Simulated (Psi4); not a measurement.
**HSE06/def2-SVPD run of AlCl2F (SMILES [F][Al]([Cl])[Cl])**

What is the vertical singlet–triplet gap of AlCl2F at HSE06/def2-SVPD? 

The calculation is run with Psi4 1.11.

## (1) The structure to begin with

AlCl2F: 4 atoms, total charge 0, spin state singlet. As SMILES, `[F][Al]([Cl])[Cl]`. The shape is that of a PBE0-D4/def2-TZVP optimisation.

Bond lengths: F1–Al2 1.633 Å, Al2–Cl3 2.065 Å, Al2–Cl4 2.065 Å. Angles: F1–Al2–Cl3 119.2°, F1–Al2–Cl4 119.2°, Cl3–Al2–Cl4 121.5°.

## (2) Energy and forces at HSE06/def2-SVPD

calc.inp

```
memory 2200 MB

molecule molecule1 {
  0 1
  F      0.087420     0.388220     1.682350
  Al     0.004800     0.021530     0.093600
  Cl     1.223040    -1.463690    -0.663450
  Cl    -1.315270     1.053930    -1.112510
  units angstrom
  symmetry c1
  no_reorient
  no_com
}

set basis def2-SVPD
set reference rks
set puream true
set e_convergence 1e-09
set d_convergence 1e-08
set scf_type pk
set dft_radial_points 99
set dft_spherical_points 590

energy_value, wavefunction = gradient("hse06", return_wfn=True)
oeprop(wavefunction, "LOWDIN_CHARGES", "QUADRUPOLE", "DIPOLE")
```

Launch:

```console
$ psi4 -n 1 calc.inp calc.out
```

calc.out:

```text
[...]
  Running in c1 symmetry.
[...]
  Nuclear repulsion =  244.295361750994289
[...]
  Multiplicity = 1
[...]
  Nalpha       = 28
  Nbeta        = 28
[...]
    Number of basis functions: 101
[...]
   @RKS iter   1: -1261.89901154698896   -2.38463e-01   5.45297e-03 DIIS/ADIIS
[...]
   @RKS iter  10: -1262.01633371687353   -7.27596e-12   4.53835e-09 DIIS
[...]
    Orbital Energies [Eh]
    ---------------------
    Doubly Occupied:
       1A   -101.696988     2A   -101.696978     3A    -56.245626
       4A    -24.762308     5A     -9.540266     6A     -9.540265
       7A     -7.276313     8A     -7.276304     9A     -7.272151
      10A     -7.272149    11A     -7.271373    12A     -7.271358
      13A     -4.263283    14A     -2.799570    15A     -2.795101
      16A     -2.794988    17A     -1.173062    18A     -0.853614
      19A     -0.842817    20A     -0.501607    21A     -0.447453
      22A     -0.444010    23A     -0.441074    24A     -0.400587
      25A     -0.367901    26A     -0.364339    27A     -0.354576
      28A     -0.343670
[...]
  @RKS Final Energy: -1262.01633371687353
   => Energetics <=
    Nuclear Repulsion Energy =            244.2953617509942887
    One-Electron Energy =               -2233.4408797379319367
    Two-Electron Energy =                 792.4062267663241528
    DFT Exchange-Correlation Energy =     -65.2770424962601226
    Empirical Dispersion Energy =           0.0000000000000000
    VV10 Nonlocal Energy =                  0.0000000000000000
    Total Energy =                      -1262.0163337168735325
[...]
  -Total Gradient:
     Atom            X                  Y                   Z
    ------   -----------------  -----------------  -----------------
       1       -0.000877553253    -0.003902700752    -0.016921168312
       2        0.000531264669     0.002370193196     0.010301119948
       3       -0.003911505607     0.004813824621     0.002574085137
       4        0.004256364996    -0.003287687815     0.004018318466
[...]
 Multipole Moments:
 ------------------------------------------------------------------------------------
     Multipole            Electronic (a.u.)      Nuclear  (a.u.)        Total (a.u.)
 ------------------------------------------------------------------------------------
 L = 1.  Multiply by 2.5417464519 to convert [e a0] to [Debye]
 Dipole X            :          1.3483248           -1.3582029           -0.0098780
 Dipole Y            :          5.9887470           -6.0321003           -0.0433533
 Dipole Z            :         25.9542106          -26.1412807           -0.1870701
 Magnitude           :                                                    0.1922818
 L = 2.  Multiply by 1.3450342976 to convert [e a0^2] to [Debye ang]
 Quadrupole XX       :       -227.0356521          196.0765783          -30.9590738
 Quadrupole XY       :        193.9203225         -191.7348616            2.1854609
[...]
```

Run time: 28 s. Hardware: 1 thread of Intel Xeon Platinum 8488C (Sapphire Rapids), shared host; peak memory 1 GiB.

## (3) The triplet: the energy at UHSE06/def2-SVPD

input.json

```json
{
  "schema_name": "qcschema_input",
  "schema_version": 1,
  "molecule": {
    "schema_name": "qcschema_molecule",
    "schema_version": 2,
    "symbols": ["F", "Al", "Cl", "Cl"],
    "geometry": [0.16519986, 0.73362948, 3.17918075, 0.00907069, 0.0406858, 0.17687837, 2.31121064, -2.76597323, -1.2537388, -2.48550008, 1.99163905, -2.10233921],
    "molecular_charge": 0,
    "molecular_multiplicity": 3,
    "fix_symmetry": "c1",
    "fix_com": true,
    "fix_orientation": true
  },
  "driver": "energy",
  "model": {
    "method": "hse06",
    "basis": "def2-SVPD"
  },
  "keywords": {
    "reference": "uks",
    "puream": true,
    "e_convergence": 1e-09,
    "d_convergence": 1e-08,
    "scf_type": "pk",
    "dft_radial_points": 99,
    "dft_spherical_points": 590,
    "maxiter": 100,
    "scf_properties": ["WIBERG_LOWDIN_INDICES", "MAYER_INDICES", "MULLIKEN_CHARGES"]
  }
}
```

Launch:

```console
$ psi4 --qcschema input.json -n 1 --memory 2200MB
```

stdout:

```text
[...]
  Running in c1 symmetry.
[...]
  Nuclear repulsion =  244.295361815582481
[...]
  Multiplicity = 3
[...]
  Nalpha       = 29
  Nbeta        = 27
[...]
    Number of basis functions: 101
[...]
   @UKS iter   1: -1261.65135158940006    9.19694e-03   5.41341e-03 DIIS/ADIIS
[...]
   @UKS iter  16: -1261.77414182550888   -3.86535e-12   6.54555e-09 DIIS
[...]
   @S^2 Observed:                2.006043893E+00
[...]
    Orbital Energies [Eh]
    ---------------------
    Alpha Occupied:
       1A   -101.755157     2A   -101.755147     3A    -56.203729
       4A    -24.741672     5A     -9.599308     6A     -9.599305
       7A     -7.339739     8A     -7.339714     9A     -7.331451
      10A     -7.331449    11A     -7.327712    12A     -7.327709
      13A     -4.226618    14A     -2.759703    15A     -2.758058
      16A     -2.758045    17A     -1.153617    18A     -0.912865
      19A     -0.904141    20A     -0.508727    21A     -0.462275
      22A     -0.458749    23A     -0.430922    24A     -0.429351
      25A     -0.426054    26A     -0.409502    27A     -0.404372
      28A     -0.397679    29A     -0.118947
    Alpha Virtual:
[...]
  @UKS Final Energy: -1261.77414182550888
   => Energetics <=
    Nuclear Repulsion Energy =            244.2953618155824813
    One-Electron Energy =               -2232.1207888267749695
    Two-Electron Energy =                 791.2635793210879456
    DFT Exchange-Correlation Energy =     -65.2122941354043064
    Empirical Dispersion Energy =           0.0000000000000000
    VV10 Nonlocal Energy =                  0.0000000000000000
    Total Energy =                      -1261.7741418255088774
[...]
 Multipole Moments:
 ------------------------------------------------------------------------------------
     Multipole            Electronic (a.u.)      Nuclear  (a.u.)        Total (a.u.)
 ------------------------------------------------------------------------------------
 L = 1.  Multiply by 2.5417464519 to convert [e a0] to [Debye]
 Dipole X            :          1.3136141           -1.3582028           -0.0445887
 Dipole Y            :          5.8320587           -6.0321003           -0.2000416
 Dipole Z            :         25.2717002          -26.1412806           -0.8695805
 Magnitude           :                                                    0.8934064
[...]
  Mulliken Charges: (a.u.)
   Center  Symbol    Alpha    Beta     Spin     Total
       1     F     4.77851  4.78239 -0.00389 -0.56090
       2    AL     6.69400  5.47437  1.21963  0.83163
       3    CL     8.76374  8.37162  0.39212 -0.13537
       4    CL     8.76375  8.37161  0.39214 -0.13536
   Total alpha = 29.00000, Total beta = 27.00000, Total charge =  0.00000
  Mayer Bond Indices:
  Total Bond Index:
  Irrep: 1 Size: 4 x 4
[...]
```

The result, in JSON:

```text
{
 "driver": "energy",
 "model": {
  "method": "hse06",
  "basis": "def2-SVPD"
 },
 "success": true,
 "return_result": -1261.7741418255089,
 "properties": {
  "calcinfo_nbasis": 101,
  "calcinfo_nmo": 101,
  "calcinfo_nalpha": 29,
  "calcinfo_nbeta": 27,
  "calcinfo_natom": 4,
  "nuclear_repulsion_energy": 244.29536181558248,
  "return_energy": -1261.7741418255089,
  "scf_one_electron_energy": -2232.120788826775,
  "scf_two_electron_energy": 791.263579321088,
  "scf_xc_energy": -65.2122941354043,
  "scf_dipole_moment": [-0.04458869361438578, -0.20004160689334505, -0.8695804516066161],
  "scf_total_energy": -1261.7741418255089,
  "scf_iterations": 16
 }
}
```

It took 33 s on 1 thread of Intel Xeon Platinum 8488C (Sapphire Rapids), shared host; peak memory 1 GiB.

## (4) Outcome

Level: HSE06/def2-SVPD.

| quantity | value |
| --- | --- |
| singlet: total energy | -1262.01633 Eh |
| singlet: dipole moment | 0.49 D |
| singlet: HOMO energy | -9.35 eV |
| singlet: LUMO energy | -1.95 eV |
| singlet: HOMO–LUMO gap | 7.40 eV |
| singlet: largest force on an atom | 0.894 eV/Å |
| triplet: total energy | -1261.77414 Eh |
| triplet: dipole moment | 2.27 D |
| triplet: HOMO energy (highest over α and β) | -3.24 eV |
| triplet: ⟨S²⟩ | 2.006 |
| vertical energy of the triplet above the singlet | 6.590 eV |

**Reading.** At this shape the triplet lies 6.59 eV (152 kcal/mol) above the singlet. The largest force (singlet) is 0.89 eV/Å: the shape isn't a stationary point for this species at this level.
